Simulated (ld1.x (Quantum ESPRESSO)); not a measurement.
# A TM potential for Ce, from input to tests, part 2 of 2

Task: generate the file, and judge it by its errors in other configurations, its logarithmic derivatives, its ghosts and its cutoff.

ld1.x (Quantum ESPRESSO) 7.5; PBEsol, scalar-relativistic. The steps go on from the part before.

### Step 3. Transferability test

Ce.test.in

```
 &input
   title='Ce', zed=58., rel=1, dft='PBESOL', iswitch=2,
   config='[Xe] 4f1 5d1 6s2 6p0'
 /
 &test
   file_pseudo='Ce.UPF', nconf=8,
   configts(1)='4f1 5d1 6s2 6p0',
   configts(2)='4f1 5d1 6s1 6p0',
   configts(3)='4f1 5d1 6s0 6p0',
   configts(4)='4f1 5d0 6s0 6p0',
   configts(5)='4f1 5d1 6s1 6p1',
   configts(6)='4f0 5d2 6s1 6p0',
   configts(7)='4f1 5d1 6s1.5 6p0',
   configts(8)='4f2 5d0 6s1 6p0'
 /
```

Run with:

```console
$ ld1.x < Ce.test.in > Ce.test.out
```

Ce.test.out, the pseudopotential blocks, each with the warnings that came before it:

```text
     ---------------------- Testing the pseudopotential ----------------------

     Ce
     scalar relativistic calculation

     atomic number is 58.00   valence charge is  4.00
     dft =PBESOL   lsd =0 sic =0 latt =0  beta=0.20 tr2=1.0E-14
     mesh =1255 r(mesh) = 100.94310 xmin = -7.00 dx = 0.01250

     n l     nl             e AE (Ry)        e PS (Ry)    De AE-PS (Ry)
     4 3     4F   1( 1.00)       -0.39859       -0.39858       -0.00000
     3 2     5D   1( 1.00)       -0.22586       -0.22586        0.00000
     1 0     6S   1( 2.00)       -0.27709       -0.27709       -0.00000
     2 1     6P   1( 0.00)       -0.09807       -0.09807        0.00000

     eps = 3.6E-17  iter =  4

     Etot =  -17714.199227 Ry,   -8857.099613 Ha, -241013.958600 eV
     Etotps =   -45.413867 Ry,     -22.706934 Ha,    -617.887139 eV

     Ekin =      20.017010 Ry,      10.008505 Ha,     272.345301 eV
     Encl =      -8.768761 Ry,      -4.384380 Ha,    -119.305071 eV
     Ehrt =       4.726634 Ry,       2.363317 Ha,      64.309127 eV
     Ecxc =     -43.290239 Ry,     -21.645119 Ha,    -588.993701 eV
     (Ecc =     -39.709719 Ry,     -19.854859 Ha,    -540.278251 eV)
     Epseu=     -18.098512 Ry,      -9.049256 Ha,    -246.242796 eV

     ---------------------- End of pseudopotential test ----------------------

     ---------------------- Testing the pseudopotential ----------------------

     Ce
     scalar relativistic calculation

     atomic number is 58.00   valence charge is  4.00
     dft =PBESOL   lsd =0 sic =0 latt =0  beta=0.20 tr2=1.0E-14
     mesh =1255 r(mesh) = 100.94310 xmin = -7.00 dx = 0.01250

     n l     nl             e AE (Ry)        e PS (Ry)    De AE-PS (Ry)
     4 3     4F   1( 1.00)       -0.83377       -0.84507        0.01131  !
     3 2     5D   1( 1.00)       -0.63096       -0.63677        0.00582  !
     1 0     6S   1( 1.00)       -0.62599       -0.62881        0.00282
     2 1     6P   1( 0.00)       -0.39981       -0.40270        0.00289

     eps = 8.3E-15  iter =  8

     Etot =  -17713.750676 Ry,   -8856.875338 Ha, -241007.855756 eV
     Etotps =   -44.963955 Ry,     -22.481977 Ha,    -611.765767 eV
     dEtot_ae =       0.448551 Ry
     dEtot_ps =       0.449913 Ry,   Delta E=      -0.001362 Ry

     Ekin =      20.115330 Ry,      10.057665 Ha,     273.683011 eV
     Encl =      -7.110935 Ry,      -3.555468 Ha,     -96.749205 eV
     Ehrt =       3.259166 Ry,       1.629583 Ha,      44.343214 eV
     Ecxc =     -42.985962 Ry,     -21.492981 Ha,    -584.853803 eV
     (Ecc =     -39.709719 Ry,     -19.854859 Ha,    -540.278251 eV)
     Epseu=     -18.241554 Ry,      -9.120777 Ha,    -248.188985 eV

     ---------------------- End of pseudopotential test ----------------------

     Warning: n=4, l=3 expected 0 nodes, found 1
     ---------------------- Testing the pseudopotential ----------------------

     Ce
     scalar relativistic calculation

     atomic number is 58.00   valence charge is  4.00
     dft =PBESOL   lsd =0 sic =0 latt =0  beta=0.20 tr2=1.0E-14
     mesh =1255 r(mesh) = 100.94310 xmin = -7.00 dx = 0.01250

     n l     nl             e AE (Ry)        e PS (Ry)    De AE-PS (Ry)
     4 3     4F   1( 1.00)       -1.33911       -1.35848        0.01936  !
     3 2     5D   1( 1.00)       -1.08906       -1.10060        0.01154  !
     1 0     6S   1( 0.00)       -1.00138       -1.00574        0.00437
     2 1     6P   1( 0.00)       -0.72863       -0.74228        0.01365  !

     eps = 1.1E-16  iter =  7

     Etot =  -17712.939444 Ry,   -8856.469722 Ha, -240996.818376 eV
     Etotps =   -44.148479 Ry,     -22.074239 Ha,    -600.670654 eV
     dEtot_ae =       1.259783 Ry
     dEtot_ps =       1.265388 Ry,   Delta E=      -0.005605 Ry

     Ekin =      20.141727 Ry,      10.070864 Ha,     274.042158 eV
     Encl =      -5.324097 Ry,      -2.662048 Ha,     -72.438030 eV
     Ehrt =       2.027985 Ry,       1.013993 Ha,      27.592145 eV
     Ecxc =     -42.674521 Ry,     -21.337260 Ha,    -580.616432 eV
     (Ecc =     -39.709719 Ry,     -19.854859 Ha,    -540.278251 eV)
     Epseu=     -18.319574 Ry,      -9.159787 Ha,    -249.250495 eV

     ---------------------- End of pseudopotential test ----------------------

     ---------------------- Testing the pseudopotential ----------------------

     Ce
     scalar relativistic calculation

     atomic number is 58.00   valence charge is  4.00
     dft =PBESOL   lsd =0 sic =0 latt =0  beta=0.20 tr2=1.0E-14
     mesh =1255 r(mesh) = 100.94310 xmin = -7.00 dx = 0.01250

     n l     nl             e AE (Ry)        e PS (Ry)    De AE-PS (Ry)
     4 3     4F   1( 1.00)       -2.10925       -2.20342        0.09416  !
     3 2     5D   1( 0.00)       -1.73585       -1.77417        0.03831  !
     1 0     6S   1( 0.00)       -1.50786       -1.51321        0.00535  !
     2 1     6P   1( 0.00)       -1.17120       -1.24803        0.07683  !

     eps = 2.8E-17  iter =  5

     Etot =  -17711.532899 Ry,   -8855.766449 Ha, -240977.681355 eV
     Etotps =   -42.717141 Ry,     -21.358570 Ha,    -581.196308 eV
     dEtot_ae =       2.666328 Ry
     dEtot_ps =       2.696726 Ry,   Delta E=      -0.030398 Ry

     Ekin =      18.583540 Ry,       9.291770 Ha,     252.841945 eV
     Encl =      -3.302950 Ry,      -1.651475 Ha,     -44.938927 eV
     Ehrt =       0.823561 Ry,       0.411780 Ha,      11.205116 eV
     Ecxc =     -41.919912 Ry,     -20.959956 Ha,    -570.349462 eV
     (Ecc =     -39.709719 Ry,     -19.854859 Ha,    -540.278251 eV)
     Epseu=     -16.901379 Ry,      -8.450690 Ha,    -229.954981 eV

     ---------------------- End of pseudopotential test ----------------------

     ---------------------- Testing the pseudopotential ----------------------

     Ce
     scalar relativistic calculation

     atomic number is 58.00   valence charge is  4.00
     dft =PBESOL   lsd =0 sic =0 latt =0  beta=0.20 tr2=1.0E-14
     mesh =1255 r(mesh) = 100.94310 xmin = -7.00 dx = 0.01250

     n l     nl             e AE (Ry)        e PS (Ry)    De AE-PS (Ry)
     4 3     4F   1( 1.00)       -0.48192       -0.49206        0.01013  !
     3 2     5D   1( 1.00)       -0.29168       -0.29498        0.00330
     1 0     6S   1( 1.00)       -0.32288       -0.32361        0.00073
     2 1     6P   1( 1.00)       -0.13730       -0.13719       -0.00011

     eps = 1.5E-15  iter =  9

     Etot =  -17714.016927 Ry,   -8857.008463 Ha, -241011.478282 eV
     Etotps =   -45.231051 Ry,     -22.615525 Ha,    -615.399797 eV
     dEtot_ae =       0.182300 Ry
     dEtot_ps =       0.182816 Ry,   Delta E=      -0.000516 Ry

     Ekin =      20.164466 Ry,      10.082233 Ha,     274.351537 eV
     Encl =      -8.537077 Ry,      -4.268538 Ha,    -116.152845 eV
     Ehrt =       4.457974 Ry,       2.228987 Ha,      60.653827 eV
     Ecxc =     -43.193317 Ry,     -21.596658 Ha,    -587.675015 eV
     (Ecc =     -39.709719 Ry,     -19.854859 Ha,    -540.278251 eV)
     Epseu=     -18.123097 Ry,      -9.061549 Ha,    -246.577301 eV

     ---------------------- End of pseudopotential test ----------------------

     ---------------------- Testing the pseudopotential ----------------------

     Ce
     scalar relativistic calculation

     atomic number is 58.00   valence charge is  4.00
     dft =PBESOL   lsd =0 sic =0 latt =0  beta=0.20 tr2=1.0E-14
     mesh =1255 r(mesh) = 100.94310 xmin = -7.00 dx = 0.01250

     n l     nl             e AE (Ry)        e PS (Ry)    De AE-PS (Ry)
     4 3     4F   1( 0.00)       -1.29007       -1.51822        0.22815  !
     3 2     5D   1( 2.00)       -0.72451       -0.77813        0.05361  !
     1 0     6S   1( 1.00)       -0.66042       -0.66170        0.00128
     2 1     6P   1( 0.00)       -0.41779       -0.43030        0.01251  !

     eps = 3.6E-15  iter = 10

     Etot =  -17713.368646 Ry,   -8856.684323 Ha, -241002.657969 eV
     Etotps =   -44.491918 Ry,     -22.245959 Ha,    -605.343387 eV
     dEtot_ae =       0.830581 Ry
     dEtot_ps =       0.921949 Ry,   Delta E=      -0.091368 Ry

     Ekin =       3.982492 Ry,       1.991246 Ha,      54.184570 eV
     Encl =      -5.952957 Ry,      -2.976478 Ha,     -80.994101 eV
     Ehrt =       2.717586 Ry,       1.358793 Ha,      36.974644 eV
     Ecxc =     -41.719550 Ry,     -20.859775 Ha,    -567.623388 eV
     (Ecc =     -39.709719 Ry,     -19.854859 Ha,    -540.278251 eV)
     Epseu=      -3.519491 Ry,      -1.759745 Ha,     -47.885113 eV

     ---------------------- End of pseudopotential test ----------------------

     ---------------------- Testing the pseudopotential ----------------------

     Ce
     scalar relativistic calculation

     atomic number is 58.00   valence charge is  4.00
     dft =PBESOL   lsd =0 sic =0 latt =0  beta=0.20 tr2=1.0E-14
     mesh =1255 r(mesh) = 100.94310 xmin = -7.00 dx = 0.01250

     n l     nl             e AE (Ry)        e PS (Ry)    De AE-PS (Ry)
     4 3     4F   1( 1.00)       -0.60641       -0.61173        0.00532  !
     3 2     5D   1( 1.00)       -0.42070       -0.42320        0.00250
     1 0     6S   1( 1.50)       -0.44719       -0.44839        0.00120
     2 1     6P   1( 0.00)       -0.24410       -0.24487        0.00076

     eps = 6.3E-17  iter =  9

     Etot =  -17714.018638 Ry,   -8857.009319 Ha, -241011.501569 eV
     Etotps =   -45.232965 Ry,     -22.616483 Ha,    -615.425845 eV
     dEtot_ae =       0.180588 Ry
     dEtot_ps =       0.180902 Ry,   Delta E=      -0.000313 Ry

     Ekin =      20.073190 Ry,      10.036595 Ha,     273.109661 eV
     Encl =      -7.963351 Ry,      -3.981676 Ha,    -108.346914 eV
     Ehrt =       3.974194 Ry,       1.987097 Ha,      54.071661 eV
     Ecxc =     -43.142584 Ry,     -21.571292 Ha,    -586.984756 eV
     (Ecc =     -39.709719 Ry,     -19.854859 Ha,    -540.278251 eV)
     Epseu=     -18.174414 Ry,      -9.087207 Ha,    -247.275497 eV

     ---------------------- End of pseudopotential test ----------------------

     ---------------------- Testing the pseudopotential ----------------------

     Ce
     scalar relativistic calculation

     atomic number is 58.00   valence charge is  4.00
     dft =PBESOL   lsd =0 sic =0 latt =0  beta=0.20 tr2=1.0E-14
     mesh =1255 r(mesh) = 100.94310 xmin = -7.00 dx = 0.01250

     n l     nl             e AE (Ry)        e PS (Ry)    De AE-PS (Ry)
     4 3     4F   1( 2.00)       -0.46364       -0.26854       -0.19510  !
     3 2     5D   1( 0.00)       -0.54040       -0.51048       -0.02992  !
     1 0     6S   1( 1.00)       -0.58483       -0.58068       -0.00415
     2 1     6P   1( 0.00)       -0.37682       -0.38418        0.00736  !

     eps = 7.7E-15  iter = 11

     Etot =  -17713.808153 Ry,   -8856.904077 Ha, -241008.637771 eV
     Etotps =   -44.930906 Ry,     -22.465453 Ha,    -611.316114 eV
     dEtot_ae =       0.391074 Ry
     dEtot_ps =       0.482961 Ry,   Delta E=      -0.091888 Ry

     Ekin =      33.129039 Ry,      16.564520 Ha,     450.743541 eV
     Encl =      -8.112241 Ry,      -4.056121 Ha,    -110.372668 eV
     Ehrt =       4.215461 Ry,       2.107730 Ha,      57.354263 eV
     Ecxc =     -44.143143 Ry,     -22.071571 Ha,    -600.598052 eV
     (Ecc =     -39.709719 Ry,     -19.854859 Ha,    -540.278251 eV)
     Epseu=     -30.020021 Ry,     -15.010011 Ha,    -408.443198 eV

     ---------------------- End of pseudopotential test ----------------------
```

The tests as a table, with energies relative to 4f1 5d1 6s2 6p0. A star marks tests that logged a warning.

```csv
valence configuration,charge,ΔE all-electron (eV),error AE − PS (meV)
4f1 5d1 6s1 6p0,+1,6.103,-19
4f1 5d1 6s0 6p0 *,+2,17.140,-76
4f1 5d0 6s0 6p0,+3,36.277,-414
4f1 5d1 6s1 6p1,0,2.480,-7.0
4f0 5d2 6s1 6p0,+1,11.301,-1243
4f1 5d1 6s1.5 6p0,+0.5,2.457,-4.3
4f2 5d0 6s1 6p0,+1,5.321,-1250
```

### Step 4. Logarithmic derivatives

Taken from the files of the generation run. The phase is arctan(r·u′/u) with u = r·R, unwrapped, with energies in Ry. A pole is an energy at which the radial function vanishes at the test radius. The pseudo phase is shifted by a multiple of π to meet the all-electron one at the reference energy. Levels narrower than the energy grid can be missing from the poles. The last column is the largest difference on the grid between −1 and +1 Ry.

```tsv
channel	radius (bohr)	reference (Ry)	poles AE	poles PS	window around the reference with phases within 0.05 rad (Ry)	largest difference near zero (rad)
s	3.94	-0.28	0.76, 4.96	-1.52, 0.96, 4.11	-1.2 to 1.1	0.040
p	3.94	-0.10	-1.68, 1.50	0.83, 2.91	-1.5 to 0.1	0.194
d	3.94	-0.23	0.03, 2.91	0.05, 4.27	below 0.4	0.210
f	3.94	-0.40	-0.38, 1.82	-0.38, 3.55	-0.4 to -0.1	1.500
```

Phases (rad) along the scan:

```
E (Ry)    f AE    f PS    s AE    s PS
 -2.00   1.404   1.408   1.360   4.469
 -1.52   1.384   1.390   1.312   1.556
 -1.04   1.353   1.364   1.211   1.249
 -0.56   1.285   1.309   0.839   0.860
 -0.08  -1.895  -1.842  -0.992  -0.978
  0.40  -2.159  -1.950  -1.466  -1.438
  0.88  -3.709  -2.209  -1.597  -1.557
  1.36  -4.538  -3.224  -1.686  -1.624
  1.84  -4.717  -4.253  -1.803  -1.685
  2.32  -4.835  -4.516  -2.145  -1.775
  2.80  -5.051  -4.623  -3.909  -2.084
  3.28  -6.696  -4.685  -4.467  -4.272
  3.76  -7.618  -4.732  -4.596  -4.633
  4.24  -7.760  -4.780  -4.657  -4.736
  4.72  -7.825  -4.848  -4.696  -4.817
```

### Step 5. Plane-wave convergence, by spherical Bessel functions

This step uses the generator's waves and projectors in a separate script. Basis: spherical Bessel functions vanishing at 20 bohr, q² up to the cutoff; potential fixed at the reference.

All-electron valence levels (Ry): 6s -0.2771, 5d -0.2259, 4f -0.3986, 6p -0.0981. The lowest levels of each channel (Ry) by cutoff; the last column sums, over occupied levels, occupation times the distance from the level at 400 Ry. A positive value at high cutoff is not a bound level.

```
cutoff (Ry)     s #1     s #2     d #1     f #1     p #1  Σ f·Δε (mRy)
          8  -1.5209  -0.2757  -0.2078   0.0930  -0.0977         512.5
         18  -1.5484  -0.2769  -0.2258   0.0930  -0.0980         492.0
         40  -1.5555  -0.2771  -0.2259   0.0929  -0.0980         491.6
         60  -1.5559  -0.2771  -0.2259   0.0929  -0.0980         491.5
        110  -1.5559  -0.2771  -0.2259  -0.3787  -0.0980          19.9
        120  -1.5559  -0.2771  -0.2259  -0.3916  -0.0980           7.0
        140  -1.5559  -0.2771  -0.2259  -0.3976  -0.0980           1.0
        180  -1.5559  -0.2771  -0.2259  -0.3983  -0.0980           0.3
        400  -1.5559  -0.2771  -0.2259  -0.3986  -0.0980           0.0
```

The sum stays within 10 mRy from 120 Ry and within 1 mRy from 140 Ry. The sum leaves out empty levels, which can need more. Ghost test: ghost state, bound below the all-electron valence or empty levels of the same l: s at -21.2 eV.

### Step 6. Results

The summary covers parts 1 to 2.

| quantity | value |
| --- | --- |
| cutoffs for 10 and 1 mRy, occupied levels | 120 Ry and 140 Ry |
| bound ghosts | s at -21.17 eV |
| largest test error (AE − PS) | -1250 meV, for 4f2 5d0 6s1 6p0 |
| largest phase difference near zero energy, channels read | 1.500 rad |

In words: A bound ghost (s) makes it unfit for use: electrons can fall into a state that the atom doesn't have. By total energies transferability is poor: the largest error is 1250 meV on 5.3 eV, for 4f2 5d0 6s1 6p0. It counts as hard, with 120 Ry needed at the looser tolerance. The slowest occupied level is 4f: taken alone it needs 140 Ry to come within 1 mRy, against 15 Ry for 6s. Of the channels read, f scatters worst near zero energy, by up to 1.50 rad. The pseudo curves have a pole with no partner nearby in the atom's: s at -1.52 Ry.

Time and hardware: the calculation behind this took 1.6 s of wall time on one thread of Arm Neoverse V2. The machine was shared with other jobs.
